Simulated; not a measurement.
# 3 SH2 + 6 CH4 in a periodic box: molecular dynamics, part 3 of 3

The plan is to see how the packed molecules move, order and perhaps react. The start is relaxed first. Runs: 300 steps of 0.75 fs under a Langevin thermostat at 400 K; 400 steps of 0.5 fs under a Langevin thermostat at 400 K. The molecules were packed at random to 0.591 g/cm³.

DFT LDA, plane waves, PAW, scalar-relativistic, no spin polarisation. The steps go on from the part before.

**7. Run 2**

400 steps of 0.5 fs under a Langevin thermostat at 400 K, starting from the last frame of an earlier run, with new velocities.

input.yaml reads:

```yaml
accuracy: low
crystal:
  lattice:
    - [8.232746, 0.0, 0.0]
    - [0.0, 8.232746, 0.0]
    - [0.0, 0.0, 8.232746]
  atoms:
    - { symbol: S, position: [0.90390984, 0.1156844, 0.19524876] }
    - { symbol: H, position: [0.93879913, -0.03964018, 0.24087003] }
    - { symbol: H, position: [0.85604132, 0.15289835, 0.35143594] }
    - { symbol: S, position: [0.72169425, 0.54775671, 0.22320484] }
    - { symbol: H, position: [0.76082758, 0.40485528, 0.15605824] }
    - { symbol: H, position: [0.7371241, 0.62208556, 0.07431358] }
    - { symbol: S, position: [0.65159955, 0.37778769, 0.63389445] }
    - { symbol: H, position: [0.73967946, 0.4423853, 0.51217152] }
    - { symbol: H, position: [0.506961, 0.38631045, 0.55402446] }
    - { symbol: C, position: [0.29460374, 0.05226423, -0.01385606] }
    - { symbol: H, position: [0.3056482, 0.11977446, -0.12787641] }
    - { symbol: H, position: [0.32835411, -0.07867478, -0.03836384] }
    - { symbol: H, position: [0.1600088, 0.05773488, 0.03035189] }
    - { symbol: H, position: [0.35980905, 0.10485669, 0.08110464] }
    - { symbol: C, position: [0.64193463, 0.86596295, 0.46085398] }
    - { symbol: H, position: [0.55595706, 0.86169748, 0.36125921] }
    - { symbol: H, position: [0.62034911, 0.98363311, 0.51963941] }
    - { symbol: H, position: [0.76548461, 0.8432665, 0.40508062] }
    - { symbol: H, position: [0.62140776, 0.75593546, 0.53158953] }
    - { symbol: C, position: [0.2751672, 0.65717071, 0.23473327] }
    - { symbol: H, position: [0.13933643, 0.64679252, 0.21214985] }
    - { symbol: H, position: [0.34751702, 0.60252058, 0.14017204] }
    - { symbol: H, position: [0.29856265, 0.6010039, 0.34948664] }
    - { symbol: H, position: [0.31672154, 0.77983638, 0.285119] }
    - { symbol: C, position: [0.27009297, -0.02979009, 0.52293734] }
    - { symbol: H, position: [0.32762021, 0.02118962, 0.63727911] }
    - { symbol: H, position: [0.15831173, 0.03556271, 0.49757311] }
    - { symbol: H, position: [0.25485818, -0.16380333, 0.53774067] }
    - { symbol: H, position: [0.34829866, 0.00401469, 0.41821577] }
    - { symbol: C, position: [0.94486613, 0.75726375, 0.79108944] }
    - { symbol: H, position: [0.87381026, 0.81107331, 0.68831178] }
    - { symbol: H, position: [0.93176667, 0.62048024, 0.80205959] }
    - { symbol: H, position: [0.87936458, 0.78840302, 0.90320233] }
    - { symbol: H, position: [1.07348868, 0.78242185, 0.776403] }
    - { symbol: C, position: [0.08864072, 0.3478216, 0.63056925] }
    - { symbol: H, position: [0.16278784, 0.35716877, 0.52466913] }
    - { symbol: H, position: [0.01034748, 0.45065053, 0.63914064] }
    - { symbol: H, position: [0.16461708, 0.32429017, 0.73938963] }
    - { symbol: H, position: [0.01426652, 0.24018707, 0.5952917] }
basis:
  ecutwfc: 420.0
kpoints:
  mp_grid: { grid: [1, 1, 1] }
hamiltonian:
  xc: lda
scf:
  occupations: { method: fermi_dirac, width: 0.05 }
  lower_state_search: "off"
md:
  timestep: 0.5
  n_steps: 400
  ensemble: nvt_langevin
  temperature: 400.0
  initial_velocities: maxwell_boltzmann
  seed: 681073
  friction: 0.02
```

Run with:

```bash
$ dft run input.yaml --threads 1 --pin off --max-ram 3072MiB --backend cpu --events-out ev --progress --plain --runs-dir out
```

The program printed, shortened:

```text
Warning: md: disabling space-group detection — thermal motion breaks the input geometry's symmetry, so no spatial operation reduces the k-mesh or symmetrises the density; time reversal is kept, so that k and −k are solved as one point where they differ and the mesh holds both, and exact [...]
Warning: RAYON_NUM_THREADS=1 ignored (pool sized by the plan → 1); use --threads N
[...]
Pseudopotentials: kind: paw
Pseudopotential: S, paw, valence charge 6, recommended cutoff 420 eV (normal), S.paw
Pseudopotential: H, paw, valence charge 1, recommended cutoff 420 eV (normal), H.paw
[...]
Basis set: ecut = 420 eV, 11019 PW (Γ)
Bands: 75, of which v1, the nominal top of the filled ones, is band 36 counted from 1 (35 counted from 0)
Symmetry: 1 space group operations
k-points: 1
[...]
SCF iter   1: F=—  HF=-4539.139275 eV  |F-HF|=—  |Δ(HF+E_count)|=         —  Δρ=8.14e-3  dr2=2.79e-1  ethr=1.77e-3  ⟨swp⟩=6.0  Hψ=376  notcnv=0  defer=20
[...]
md step     0: t =     0.00 fs  T =   389.7 K  F+E_penalty+E_count = -4539.04987799 eV  E_kin = 1.964752 eV  (8 SCF iters)
[...]
md step     4: t =     2.00 fs  T =   315.6 K  F+E_penalty+E_count = -4538.67586176 eV  E_kin = 1.591144 eV  (7 SCF iters)
md step     5: t =     2.50 fs  T =   335.3 K  F+E_penalty+E_count = -4538.67873740 eV  E_kin = 1.690193 eV  (5 SCF iters)
```

**8. The log goes on: dynamics from the last frame of the run before**

The log, continued, shortened:

```text
md step     6: t =     3.00 fs  T =   331.8 K  F+E_penalty+E_count = -4538.70463008 eV  E_kin = 1.672711 eV  (5 SCF iters)
[...]
md step    23: t =    11.50 fs  T =   415.0 K  F+E_penalty+E_count = -4538.93442307 eV  E_kin = 2.091869 eV  (5 SCF iters)
[...]
md step    40: t =    20.00 fs  T =   377.9 K  F+E_penalty+E_count = -4538.80228512 eV  E_kin = 1.905087 eV  (7 SCF iters)
[...]
  atom   3  H      0.47712290     0.42330444     0.39350857
  atom   4  S     -0.24987668     0.31607321    -1.23624963
  atom   5  H     -0.14720019    -0.18371353     1.38691937
  atom   6  H      0.45795540    -0.15052943    -0.17868766
  atom   7  S     -0.48519096    -0.27549269    -0.32806093
  atom   8  H      0.26711474     0.29114572     0.48836621
[...]
--- MD trajectory: 400 steps, t = 0.0 → 200.0 fs ---
  final state: T = 327.9 K   F+E_penalty+E_count = -4538.78102689 eV   E_kin = 1.652961 eV
```

It took 9.5 min on 1 thread of Arm Neoverse V1, shared host; peak memory 0.47 GiB.

**9. Frames and traces**

One step in 16; energies are changes from step 0; msd is the mean square displacement from the start, the centre of mass held:

| time (fs) | T (K) | potential energy change (meV/atom) | msd H (Å²) | msd C (Å²) | msd S (Å²) |
| --- | --- | --- | --- | --- | --- |
| 0.0 | 390 | 0.0 | 0.000 | 0.000 | 0.000 |
| 8.0 | 381 | 3.9 | 0.030 | 0.003 | 0.002 |
| 16.0 | 367 | 9.7 | 0.077 | 0.015 | 0.010 |
| 24.0 | 408 | 0.9 | 0.119 | 0.027 | 0.023 |
| 32.0 | 408 | 15.8 | 0.197 | 0.043 | 0.035 |
| 40.0 | 441 | 6.4 | 0.266 | 0.070 | 0.051 |
| 48.0 | 436 | 10.2 | 0.379 | 0.092 | 0.069 |
| 56.0 | 339 | 18.8 | 0.498 | 0.116 | 0.088 |
| 64.0 | 503 | -0.1 | 0.591 | 0.146 | 0.107 |
| 72.0 | 431 | 7.5 | 0.724 | 0.170 | 0.131 |
| 80.0 | 457 | -1.2 | 0.857 | 0.210 | 0.154 |
| 88.0 | 390 | 11.1 | 1.002 | 0.259 | 0.177 |
| 96.0 | 404 | 3.2 | 1.134 | 0.296 | 0.212 |
| 104.0 | 394 | 1.0 | 1.265 | 0.346 | 0.250 |
| 112.0 | 388 | 4.7 | 1.440 | 0.405 | 0.286 |
| 120.0 | 405 | 7.9 | 1.574 | 0.450 | 0.312 |
| 128.0 | 398 | 3.9 | 1.682 | 0.508 | 0.324 |
| 136.0 | 373 | 10.6 | 1.824 | 0.553 | 0.339 |
| 144.0 | 425 | 6.5 | 1.921 | 0.571 | 0.362 |
| 152.0 | 355 | 11.6 | 1.992 | 0.614 | 0.406 |
| 160.0 | 372 | 3.9 | 2.031 | 0.659 | 0.443 |
| 168.0 | 384 | 3.3 | 2.187 | 0.676 | 0.477 |
| 176.0 | 401 | 4.3 | 2.326 | 0.696 | 0.507 |
| 184.0 | 390 | 7.2 | 2.413 | 0.737 | 0.534 |
| 192.0 | 404 | 4.3 | 2.581 | 0.771 | 0.565 |
| 200.0 | 328 | 6.9 | 2.662 | 0.797 | 0.572 |

time (fs), T (K) and a bar:
```
      0.0        390 ############
      8.5        397 ##############
     17.5        333 #
     26.0        439 ######################
     35.0        398 ##############
     43.5        362 #######
     52.0        432 #####################
     61.0        416 ##################
     69.5        392 #############
     78.5        446 ########################
     87.0        409 ################
     95.5        416 ##################
    104.5        380 ##########
    113.0        421 ###################
    121.5        340 ##
    130.5        445 ########################
    139.0        367 ########
    148.0        477 ##############################
    156.5        373 #########
    165.0        338 ##
    174.0        411 #################
    182.5        463 ###########################
    191.5        388 ############
    200.0        328
```

Pair distribution over the second half of the run:

| r (Å) | g H–H | g H–C | g S–H |
| --- | --- | --- | --- |
| 0.68 | 0.00 | 0.00 | 0.00 |
| 0.84 | 0.00 | 0.00 | 0.00 |
| 1.00 | 0.00 | 11.38 | 0.00 |
| 1.16 | 0.00 | 18.97 | 0.12 |
| 1.32 | 0.00 | 0.12 | 7.28 |
| 1.48 | 0.01 | 0.00 | 2.59 |
| 1.64 | 1.28 | 0.00 | 0.00 |
| 1.80 | 5.06 | 0.00 | 0.00 |
| 1.96 | 1.46 | 0.01 | 0.00 |
| 2.12 | 0.43 | 0.08 | 0.00 |
| 2.28 | 0.41 | 0.06 | 0.02 |
| 2.44 | 0.46 | 0.12 | 0.21 |
| 2.60 | 0.64 | 0.20 | 0.36 |
| 2.76 | 0.85 | 0.30 | 0.91 |
| 2.92 | 0.84 | 0.74 | 1.26 |
| 3.08 | 0.76 | 0.93 | 1.24 |
| 3.24 | 0.85 | 1.00 | 0.85 |
| 3.40 | 0.91 | 1.27 | 1.22 |
| 3.56 | 0.95 | 1.28 | 1.13 |
| 3.72 | 0.97 | 0.92 | 1.10 |
| 3.88 | 1.08 | 0.88 | 1.08 |
| 4.04 | 1.12 | 0.90 | 1.14 |

First peaks of g(r) (not always the tallest), and, where a minimum follows, the mean number of second-named atoms round a first-named one up to the next minimum:

| pair | peak (Å) | height | minimum (Å) | neighbours |
| --- | --- | --- | --- | --- |
| H–H | 1.80 | 5.1 | 2.20 | 2.9 |
| H–C | 1.08 | 25.3 | 1.40 | 0.8 |
| S–H | 1.32 | 7.3 | 1.64 | 2.0 |

**10. Frames from the trajectory**

Extended XYZ, with forces in eV/Å:

```xyz
39
Lattice="8.233 0.000 0.000 0.000 8.233 0.000 0.000 0.000 8.233" Properties=species:S:1:pos:R:3:forces:R:3 pbc="T T T" time_fs=100.0 T=379 dE=0.2344
S     7.815    0.483    1.904   -1.145   -0.453   -0.759
H     6.764   -0.141    1.146    1.092    0.755    0.936
H     6.963    0.844    2.925    0.305   -0.122   -0.512
S     6.151    4.458    1.705    0.766   -0.623    1.599
H     7.333    4.192    2.459   -1.226    0.205   -0.770
H     6.856    4.950    0.703    0.534    0.340   -0.756
S     5.269    3.563    5.151    0.120   -0.366    0.270
H     6.189    4.459    5.593   -0.091   -0.038   -0.094
H     4.640    4.485    4.413   -0.186    0.382   -0.277
C     2.200    0.927   -0.493   -2.180   -0.626   -0.611
H     2.959    1.120   -1.256    0.167   -0.290   -0.112
H     1.849   -0.188   -0.457    1.048    1.644    0.197
H     1.238    1.448   -0.855    1.179   -0.321    0.569
H     2.522    1.374    0.460   -0.218   -0.376   -0.012
C     5.754    7.506    4.123   -1.325   -0.590   -0.480
H     6.056    6.817    3.294   -0.652    0.026    0.442
H     5.358    8.439    3.660   -0.364   -0.550    0.346
H     6.690    7.783    4.525    1.292    0.356    1.061
H     5.072    7.047    4.925    0.748    0.589   -1.151
C     2.723    5.110    1.981    1.501   -0.799   -1.491
H     2.397    5.103    0.926   -0.562   -0.662    0.207
H     3.403    4.249    2.163   -0.325    0.134   -0.270
H     1.939    5.063    2.703   -0.717    0.640    0.561
H     3.394    5.960    1.881    0.023    0.723    1.087
C     1.901   -0.140    4.349    1.087    0.576   -2.271
H     1.694    0.524    5.203    0.176   -0.107   -0.193
H     0.962   -0.546    3.903    0.488    0.134    0.318
H     2.620   -0.952    4.583   -0.410    0.161    0.247
H     2.458    0.431    3.445   -1.254   -0.836    1.938
C     7.508    6.180    6.827   -2.466   -0.986    0.031
H     7.834    5.677    5.904    0.643    0.203    0.276
H     6.492    5.646    7.079    1.607    0.850    0.015
H     7.236    7.202    6.631   -0.273    0.718   -0.538
H     8.167    6.263    7.680    0.599   -0.689    0.288
C     0.576    3.077    4.582    1.046   -1.066   -0.062
H     1.250    2.693    3.744   -1.058    0.224    0.804
H     0.274    4.095    4.392   -0.350    0.612   -0.256
H     1.200    3.091    5.489    0.122    0.070    0.016
H    -0.292    2.436    4.844    0.262    0.157   -0.592
39
Lattice="8.233 0.000 0.000 0.000 8.233 0.000 0.000 0.000 8.233" Properties=species:S:1:pos:R:3:forces:R:3 pbc="T T T" time_fs=200.0 T=328 dE=0.2689
S     7.653    0.319    1.883   -0.199   -0.660   -0.312
H     6.864    1.352    1.539   -0.184    0.285   -0.047
H     6.782   -0.582    1.283    0.477    0.423    0.394
S     6.196    4.355    1.456   -0.250    0.316   -1.236
H     6.245    4.127    2.745   -0.147   -0.184    1.387
H     7.282    3.599    1.260    0.458   -0.150   -0.179
S     4.906    3.898    4.913   -0.485   -0.276   -0.328
H     5.694    4.321    5.902    0.267    0.291    0.488
H     3.912    4.794    5.179    0.300   -0.087    0.081
C     2.142    1.249   -0.885   -2.203    0.449    1.429
H     3.142    1.380   -0.591    1.676    0.148    0.476
H     2.077    0.805   -1.856   -0.187   -0.441   -0.627
H     1.637    2.231   -0.851    0.257    0.059   -0.421
H     1.564    0.713   -0.085    0.503   -0.222   -0.638
C     5.899    7.721    4.803   -0.033   -0.028    1.087
H     6.340    6.684    4.853   -1.042    0.565    0.225
H     5.285    7.885    3.910    0.065   -0.154   -0.042
H     6.806    8.309    4.723    0.271    0.659   -0.226
H     5.339    8.128    5.721    0.646   -1.030   -0.974
C     3.001    4.914    2.241   -2.508   -1.387   -2.511
H     3.080    5.826    1.677    0.312    0.889   -0.210
H     3.310    4.095    1.488   -0.330    0.803    1.372
H     1.876    4.841    2.458    1.352   -0.153   -0.102
H     3.555    4.951    3.129    1.033   -0.045    1.277
C     2.174   -0.705    4.237   -1.794    3.100    0.608
H     1.232   -0.985    4.798    0.938   -0.248   -0.207
H     1.843   -0.739    3.146    1.046   -0.174    1.059
H     3.093   -1.185    4.618   -0.314   -0.127   -0.541
H     2.235    0.480    4.564    0.131   -2.576   -1.059
C     7.854    6.005    7.178   -0.951   -0.029    1.773
H     8.105    6.258    6.170   -0.258    0.361   -1.042
H     6.864    5.457    7.325    1.251    0.015   -0.531
H     7.654    6.913    7.805    0.552   -0.221   -0.562
H     8.752    5.493    7.573   -0.529   -0.174    0.251
C     0.630    3.194    4.809   -0.014   -0.449   -0.176
H     1.368    3.507    4.011   -0.581   -0.784    0.617
H    -0.399    3.227    4.426   -0.007   -0.186   -0.436
H     0.621    4.007    5.531    0.261    0.124    0.638
H     0.768    2.179    5.317    0.221    1.297   -0.754
```

On run 2: Against a set 400 K the second half averages 398 K with a spread of 38 K (in equilibrium 39 atoms would scatter by about 52 K, over a far longer run). Over the second half H atoms stand 1.4 Å (root mean square) from where they began, and the farthest move is 2.6 Å.

**11. Outcome**

What follows sums up all 3 parts.

```
                                    quantity                                    value
                     relaxation of the start                  1 moves, 0.322 eV lower
                               run 1: length                     300 steps of 0.75 fs
     run 1: temperature, first and last step                            390 and 418 K
             run 1: temperature, second half            mean 390 K, from 320 to 476 K
        run 1: potential energy, second half  +18 meV/atom from this run's first step
run 1: mean square displacement, second half               H 2.1, C 0.380, S 0.113 Å²
                               run 2: length                      400 steps of 0.5 fs
     run 2: temperature, first and last step                            390 and 328 K
             run 2: temperature, second half            mean 398 K, from 317 to 499 K
        run 2: potential energy, second half   +6 meV/atom from this run's first step
run 2: mean square displacement, second half               H 2.0, C 0.590, S 0.407 Å²
```

In words: Mean temperatures of the second halves: 390 K, 398 K. In the last run: over the second half H atoms stand 1.4 Å (root mean square) from where they began, and the farthest move is 2.6 Å. Averages from a run of 200 fs with 39 atoms are rough. The nuclei move classically, without zero-point motion, which matters most for hydrogen. Accuracy level and mesh were kept low to afford the steps.
